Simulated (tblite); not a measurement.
# C5H16N2Si2: the cost of one run

Computed with tblite 0.8.0 and PySCF 2.14.0, with density-fitted response routines of our own, on a single molecule, in the gas phase or a continuum. Atoms count from 0, in the outputs and in this text.

## (1) The molecule as given

25 atoms, charge 0, multiplicity 1; geometry from: force field or distance geometry start.

Bonds of the start (Å): C0–C1 1.53, C1–C2 1.53, C2–Si3 1.85, Si3–N4 1.69, N4–Si5 1.70, Si5–C6 1.84, C6–C7 1.52, Si5–N8 1.71, N8–Si3 1.70, C0–H9 1.09, C0–H10 1.09, C0–H11 1.10, C1–H12 1.09, C1–H13 1.11, C2–H14 1.10, C2–H15 1.09, Si3–H16 1.49, N4–H17 1.01, Si5–H18 1.48, C6–H19 1.09, C6–H20 1.10, C7–H21 1.10, C7–H22 1.09, C7–H23 1.09, N8–H24 1.01.

## (2) Geometry optimisation with GFN2-xTB

Job settings and geometry (Å):

```
{"job": {"kind": "relax", "xc": "GFN2-xTB", "basis": "xTB"}, "charge": 0, "multiplicity": 1}
C      4.306700    -0.294000    -0.779900
C      3.144100     0.275900     0.034900
C      1.948700    -0.673600     0.040500
Si     0.476800    -0.099200     1.002100
N     -0.387300     1.172400     0.297200
Si    -1.865000     0.448900     0.744000
C     -3.175000     0.552800    -0.541000
C     -4.400800    -0.312200    -0.297700
N     -0.943200    -0.994900     0.705800
H      4.626400    -1.256500    -0.377000
H      5.146800     0.394200    -0.761400
H      3.996200    -0.436400    -1.821000
H      2.864800     1.254000    -0.349100
H      3.499900     0.435700     1.069700
H      1.630600    -0.829900    -1.001100
H      2.252900    -1.646600     0.433300
H      0.680000     0.162100     2.451200
H     -0.254300     1.996200     0.858400
H     -2.219300     0.852600     2.126700
H     -2.749100     0.284900    -1.507900
H     -3.509100     1.598000    -0.621300
H     -5.127800    -0.175100    -1.114100
H     -4.140700    -1.372600    -0.249900
H     -4.913700    -0.062700     0.636400
H     -0.899500    -1.249800    -0.269400
```

Launch:

```console
$ OMP_NUM_THREADS=1 python probes_run.py task.json out
```

The driver reads the jobs from task.json and runs them one after another.

**Question.** How long does this first job take on 1 thread of Arm Neoverse N1, shared host, and how much memory does it need?

About 2.4 s, with a peak of 0.18 GiB.
